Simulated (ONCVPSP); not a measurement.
# Pseudopotential generation for O: ONCV, PBEsol

Do these settings give a usable potential? It is generated, then checked for transferability, scattering, ghosts and hardness.

Program: ONCVPSP 4.0.1.1 (patched build). Reference atom: PBEsol, scalar-relativistic, spherical and spin-unpolarised. All values are calculated.

## (1) Settings

The settings as typed:

```json
{
 "element": "oxygen (O, Z = 8)",
 "type": "optimised norm-conserving Vanderbilt (ONCV)",
 "frozen core": "[He]",
 "valence charge": "6",
 "reference configuration": "2s2 2p4",
 "partial waves": "2s: rc 0.60 bohr, ncon 4, nbas 9, qcut 11.8 1/bohr, local; 2p: rc 1.40 bohr, ncon 4, nbas 7, qcut 11.5 1/bohr, 1 projector; d scattering state at 0.14 Ha: rc 1.15 bohr, ncon 4, nbas 8, qcut 8.2 1/bohr, 2 projectors, debl 1.2 Ha",
 "local potential": "the s channel",
 "core correction": "polynomial model core, fcfact 0.5"
}
```

An earlier all-electron run gives the scale for the radii.

All-electron outer shells of the reference configuration (PBEsol, scalar-relativistic, ld1.x):

| shell | level (eV) | outermost node (bohr) | outermost maximum (bohr) |
| --- | --- | --- | --- |
| 1s | -512.77 | – | 0.13 |
| 2s | -23.81 | 0.28 | 0.87 |
| 2p | -8.97 | – | 0.82 |

## (2) Generating the potential

The input, O.dat:

```
# ATOM AND REFERENCE CONFIGURATION
# atsym  z   nc   nv     iexc    psfile
  O 8.00    1    2  -116133      upf
#
#   n    l    f
    1    0    2.00
    2    0    2.00
    2    1    4.00
#
# PSEUDOPOTENTIAL AND OPTIMIZATION
# lmax
    2
#
#   l,   rc,      ep,       ncon, nbas, qcut
    0    0.60    0.00    4    9   11.80
    1    1.40    0.00    4    7   11.50
    2    1.15    0.14    4    8    8.20
#
# LOCAL POTENTIAL
# lloc, lpopt,  rc(5),   dvloc0
    0    5    0.60    0.00
#
# VANDERBILT-KLEINMAN-BYLANDER PROJECTORs
# l, nproj, debl
    0    0    2.90
    1    1    0.60
    2    2    1.20
#
# MODEL CORE CHARGE
# icmod, fcfact, rcfact
    1    0.50    0.00
#
# LOG DERIVATIVE ANALYSIS
# epsh1, epsh2, depsh
   -2.00    5.00    0.02
#
# OUTPUT GRID
# rlmax, drl
    6.00    0.01
#
# TEST CONFIGURATIONS
# ncnf
    4
# nvcnf
#   n    l    f
    2
    2    0    2.00
    2    1    3.00
#
    2
    2    0    2.00
    2    1    2.00
#
    2
    2    0    2.00
    2    1    1.00
#
    2
    2    0    0.00
    2    1    6.00
#
```

The run is started by

```bash
$ oncvpsp.x < O.dat > O.out
```

The output, O.out (without the consistency checks and plot data):

```text
ONCVPSP  (Optimized Norm-Conservinng Vanderbilt PSeudopotential)
scalar-relativistic version 4.0.1.1, modified

#   n    l    f        energy (Ha)
    1    0    2.00    -1.8844056E+01
    2    0    2.00    -8.7494968E-01
    2    1    4.00    -3.2979645E-01

Reference configufation results
  iterations    23
  all-electron total energy (Ha)   -7.47488464D+01

Begin loop to  construct optimized pseudo wave functions
and semi-local pseudopoentials for all angular momenta

Calculating optimized projector #   1

 for l=   0

    Fraction of norm inside rc  0.113196
    Optimizing pswf for qcut=  11.81 a_B^-1,  ecut=  69.70 Ha
    Residual kinetic energy error=  1.27D-03 Ha

    Energy error per electron        Cutoff
         Ha          eV             Ha
         0.01000     0.27211       27.16
         0.00100     0.02721       87.83
         0.00010     0.00272      613.49
         0.00001     0.00027      739.34

Calculating optimized projector #   1

 for l=   1

    Fraction of norm inside rc  0.662103
    Optimizing pswf for qcut=  11.50 a_B^-1,  ecut=  66.17 Ha
    Residual kinetic energy error=  1.20D-08 Ha

    Energy error per electron        Cutoff
         Ha          eV             Ha
         0.01000     0.27211       28.70
         0.00100     0.02721       38.18
         0.00010     0.00272       46.18
         0.00001     0.00027       52.50

   Wellstate for l =  2  n =  3
     eigenvalue =   0.1400
     asymptotic potential =   0.6400
     half-point radius = 15.3448

   Wellstate for l =  2  n =  4
     eigenvalue =   1.3400
     asymptotic potential =   1.8400
     half-point radius =  4.4693

Calculating optimized projector #   1

 for l=   2

    Fraction of norm inside rc  0.000157
    Optimizing pswf for qcut=   8.19 a_B^-1,  ecut=  33.54 Ha
    Residual kinetic energy error=  5.34D-08 Ha

    Energy error per electron        Cutoff
         Ha          eV             Ha
         0.01000     0.27211        0.31
         0.00100     0.02721        0.92
         0.00010     0.00272        3.88
         0.00001     0.00027       11.37

Calculating optimized projector #   2

 for l=   2

    Fraction of norm inside rc  0.032637
    Optimizing pswf for qcut=   8.19 a_B^-1,  ecut=  33.54 Ha
    Residual kinetic energy error=  2.03D-05 Ha

    Energy error per electron        Cutoff
         Ha          eV             Ha
         0.01000     0.27211        7.74
         0.00100     0.02721       17.25
         0.00010     0.00272       27.37
         0.00001     0.00027       36.05

Construct Vanderbilt / Kleinmman-Bylander projectors

B matrix Hermiticity error, ll=   2
   1   2    3.4283E-07

  Orthonormal projector coefficients -1.1308E+01 -3.9709E+00

Model core correction analysis
  based on d2Exc/dn_idn_j

d2excae - all-electron derivatives

   -4.616626D-02   -3.807477D-02
   -3.850543D-02   -3.541733D-02

d2excps - pseudofunction derivatives with no core correction

   -4.559190D-02   -4.028640D-02
   -4.071614D-02   -3.715387D-02

rms 2nd derivative error    1.811354E-03

Polynomial model core charge

d2excps - pseudofunction derivatives with core correction

   -4.502919D-02   -3.955853D-02
   -3.998858D-02   -3.625254D-02

rms 2nd derivative error    1.264100E-03

Pseudoatom total energy  -15.721150

Diagnostic tests using Vanderbilt-Kleinman-Bylander pseudopotentials
  1 or more projectors used as specified by nproj input data

   l    rcore       rmatch      e in        delta e   norm test  slope test

   0   0.6031116   0.6214234  -0.8749497   0.0000065   1.0000177   1.0000102

   1   1.4018870   1.4444513  -0.3297964  -0.0000032   0.9999982   1.0000100

   2   1.1507464   1.1856856   0.1400000   0.0000156   1.0000489   1.0000489
   2   1.1507464   1.1856856   1.3400000   0.0000330   1.0000703   1.0000703

 Testing for bound ghosts
   n   l    E NL Schr. Eq   E Basis Diag.   E Cutoff

   2   1       -0.329800       -0.322806     78.34

 Testing for highly-localized positive-energy ghosts
       l    <radius>/rc     E Basis Diag.   E Cutoff

Test configuration 0

   n   l     f        eae           eps        diff
   1   0  2.0000  -18.84405558
   2   0  2.0000   -0.87494968   -0.87494321    6.46D-06
   2   1  4.0000   -0.32979645   -0.32979961   -3.17D-06

    Total energies and differences
      AE_ref= -7.47488464D+01  AE_tst= -7.47488464D+01  dif=  0.00D+00
      PS_ref= -1.57211500D+01  PS_tst= -1.57211500D+01  dif=  2.84D-14
      PSP excitation error= -2.84D-14

Test configuration 1

   n   l     f        eae           eps        diff
   1   0  2.0000  -19.53636641
   2   0  2.0000   -1.45099116   -1.45137151   -3.80D-04
   2   1  3.0000   -0.89529505   -0.89441806    8.77D-04

    Total energies and differences
      AE_ref= -7.47488464D+01  AE_tst= -7.41476423D+01  dif=  6.01D-01
      PS_ref= -1.57211500D+01  PS_tst= -1.51201825D+01  dif=  6.01D-01
      PSP excitation error=  2.37D-04

Test configuration 2

   n   l     f        eae           eps        diff
   1   0  2.0000  -20.42356599
   2   0  2.0000   -2.13629191   -2.13546246    8.29D-04
   2   1  2.0000   -1.58428943   -1.57869033    5.60D-03

    Total energies and differences
      AE_ref= -7.47488464D+01  AE_tst= -7.29173588D+01  dif=  1.83D+00
      PS_ref= -1.57211500D+01  PS_tst= -1.38926037D+01  dif=  1.83D+00
      PSP excitation error=  2.94D-03

Test configuration 3

   n   l     f        eae           eps        diff
   1   0  2.0000  -21.48996181
   2   0  2.0000   -2.91170515   -2.90516211    6.54D-03
   2   1  1.0000   -2.37983204   -2.36092908    1.89D-02

    Total energies and differences
      AE_ref= -7.47488464D+01  AE_tst= -7.09436692D+01  dif=  3.81D+00
      PS_ref= -1.57211500D+01  PS_tst= -1.19301459D+01  dif=  3.79D+00
      PSP excitation error=  1.42D-02

Test configuration 4

   n   l     f        eae           eps        diff
   1   0  2.0000  -18.89337955
   2   1  6.0000   -0.36004742   -0.36082450   -7.77D-04

    Total energies and differences
      AE_ref= -7.47488464D+01  AE_tst= -7.36556404D+01  dif=  1.09D+00
      PS_ref= -1.57211500D+01  PS_tst= -1.46293924D+01  dif=  1.09D+00
      PSP excitation error=  1.45D-03
```

It took 3.8 s on 1 thread of Intel Xeon Platinum 8259CL at 2.50GHz, shared host.

All-electron and pseudo partial waves u(r) = r·R(r), from the program's wave files:

| r (bohr) | 2p AE | 2p PS |
| --- | --- | --- |
| 0.070 | 0.0566 | 0.0251 |
| 0.140 | 0.1750 | 0.0969 |
| 0.210 | 0.3093 | 0.2050 |
| 0.280 | 0.4372 | 0.3350 |
| 0.350 | 0.5491 | 0.4708 |
| 0.420 | 0.6415 | 0.5977 |
| 0.490 | 0.7146 | 0.7046 |
| 0.560 | 0.7694 | 0.7856 |
| 0.630 | 0.8075 | 0.8390 |
| 0.700 | 0.8312 | 0.8677 |
| 0.770 | 0.8429 | 0.8765 |
| 0.840 | 0.8447 | 0.8711 |
| 0.910 | 0.8386 | 0.8567 |
| 0.980 | 0.8263 | 0.8370 |
| 1.050 | 0.8092 | 0.8146 |
| 1.120 | 0.7884 | 0.7907 |
| 1.190 | 0.7651 | 0.7658 |
| 1.260 | 0.7398 | 0.7400 |
| 1.330 | 0.7134 | 0.7134 |
| 1.400 | 0.6862 | 0.6862 |
| 1.470 | 0.6586 | 0.6586 |
| 1.540 | 0.6311 | 0.6311 |
| 1.610 | 0.6037 | 0.6037 |
| 1.680 | 0.5768 | 0.5768 |
| 1.750 | 0.5504 | 0.5504 |
| 1.820 | 0.5247 | 0.5247 |

Densities times 4π (e/bohr³); a dash where the program caps the true core:

| r (bohr) | pseudo valence | true core | model core |
| --- | --- | --- | --- |
| 0.070 | 2.038 | – | 94.41 |
| 0.210 | 5.762 | – | 64.83 |
| 0.350 | 9.919 | 17.48 | 17.02 |
| 0.490 | 11.58 | 2.286 | 2.286 |
| 0.630 | 10.64 | 0.3098 | 0.3098 |
| 0.770 | 8.178 | 0.0432 | 0.0432 |
| 0.910 | 5.766 | 0.006182 | 0.006182 |
| 1.050 | 3.948 | 0.0009009 | 0.0009009 |
| 1.190 | 2.686 | 0.0001334 | 0.0001334 |
| 1.330 | 1.825 | 2.001e-05 | 2.001e-05 |
| 1.470 | 1.239 | 3.075e-06 | 3.075e-06 |
| 1.610 | 0.8423 | 4.931e-07 | 4.931e-07 |
| 1.750 | 0.5747 | 1e-07 | 1e-07 |

## (3) The configuration tests of the same run

Energies count from the reference configuration 2s2 2p4; the error is all-electron less pseudo.

```tsv
valence configuration	charge	ΔE all-electron (eV)	error AE − PS (meV)
2s2 2p3	+1	16.360	+6.4
2s2 2p2	+2	49.837	+80
2s2 2p1	+3	103.545	+386
2s0 2p6	0	29.748	+39
```

## (4) Logarithmic derivatives

Taken from the files of the generation run. The phase is arctan(r·R′/R) of the radial function R, unwrapped, with energies in Ha. A pole is an energy at which the radial function vanishes at the test radius. The pseudo phase is shifted by a multiple of π to meet the all-electron one at the reference energy. Levels narrower than the energy grid can be missing from the poles. The last column is the largest difference on the grid between −0.5 and +0.5 Ha.

| channel | radius (bohr) | reference (Ha) | poles AE | poles PS | window around the reference with phases within 0.05 rad (Ha) | largest difference near zero (rad) |
| --- | --- | --- | --- | --- | --- | --- |
| s | 0.61 | -0.87 | none | none | the whole range | 0.003 |
| p | 1.42 | -0.33 | 0.65 | 0.66 | below 2.3 | 0.002 |
| d | 1.16 | 0.14 | none | none | the whole range | 0.000 |

Phases (rad) along the scan:

| E (Ha) | s AE | s PS | d AE | d PS |
| --- | --- | --- | --- | --- |
| -1.98 | 0.177 | 0.174 | 1.109 | 1.109 |
| -1.62 | 0.104 | 0.103 | 1.077 | 1.077 |
| -1.26 | 0.029 | 0.028 | 1.039 | 1.039 |
| -0.90 | -0.048 | -0.048 | 0.994 | 0.994 |
| -0.54 | -0.127 | -0.127 | 0.940 | 0.940 |
| -0.18 | -0.204 | -0.205 | 0.872 | 0.872 |
| 0.18 | -0.282 | -0.284 | 0.787 | 0.787 |
| 0.54 | -0.357 | -0.361 | 0.678 | 0.678 |
| 0.90 | -0.430 | -0.437 | 0.538 | 0.538 |
| 1.26 | -0.500 | -0.509 | 0.359 | 0.359 |
| 1.62 | -0.566 | -0.579 | 0.137 | 0.137 |
| 1.98 | -0.629 | -0.644 | -0.116 | -0.116 |
| 2.34 | -0.688 | -0.706 | -0.373 | -0.373 |
| 2.70 | -0.743 | -0.764 | -0.605 | -0.605 |
| 3.06 | -0.794 | -0.818 | -0.795 | -0.795 |
| 3.42 | -0.841 | -0.869 | -0.945 | -0.945 |
| 3.78 | -0.885 | -0.915 | -1.062 | -1.062 |
| 4.14 | -0.926 | -0.959 | -1.154 | -1.154 |
| 4.50 | -0.965 | -0.999 | -1.227 | -1.227 |
| 4.86 | -1.000 | -1.037 | -1.286 | -1.286 |

## (5) Convergence and ghost test

Read off the output, the cutoffs (Ha) at which the residual kinetic energy of the hardest occupied pseudo-wave falls to 1 and 0.1 mHa per electron: 88 Ha and 613 Ha.

The program's own ghost test: no bound ghost flagged; no localised positive-energy state flagged.

Cutoff (Ha) at which the first wave of each channel reaches a given error (Ha per electron):

| error | s | p | d |
| --- | --- | --- | --- |
| 1.0e-02 | 27.2 | 28.7 | 0.3 |
| 3.2e-03 | 34.7 | 33.5 | 0.5 |
| 1.0e-03 | 87.8 | 38.2 | 0.9 |
| 3.2e-04 | 412.5 | 42.3 | 2.0 |
| 1.0e-04 | 613.5 | 46.2 | 3.9 |
| 3.2e-05 | 666.9 | 49.6 | 7.1 |
| 1.0e-05 | 739.3 | 52.5 | 11.4 |

## (6) Summary of results

```
                                                quantity                  value
  cutoffs for 1 and 0.1 mHa per electron, occupied waves       88 Ha and 613 Ha
                                            bound ghosts             none found
                                          GHOST(+) flags     none at low energy
                            largest test error (AE − PS)  +386 meV, for 2s2 2p1
largest phase difference near zero energy, channels read              0.003 rad
 rms error of d²Exc/dn², without and with the model core      1.81 and 1.26 mHa
```

The worst unpolarised test, 2s2 2p1, is off by 386 meV on 103.5 eV; by total energies transferability rates as poor. That test lies far up in energy; among those under 40 eV, nearer to bonding, the largest error is 39 meV. By its cutoff, 88 Ha for the looser tolerance, it is very hard. The tighter tolerance needs 613 Ha, and converged work needs a cutoff nearer that. At the looser tolerance the 2s wave is the slowest; 2p needs 38 Ha. No bound ghost shows below the valence levels. Near zero energy the phases of the channels with partial waves agree within 0.003 rad. These are tests on the free atom; a crystal test is still owed.
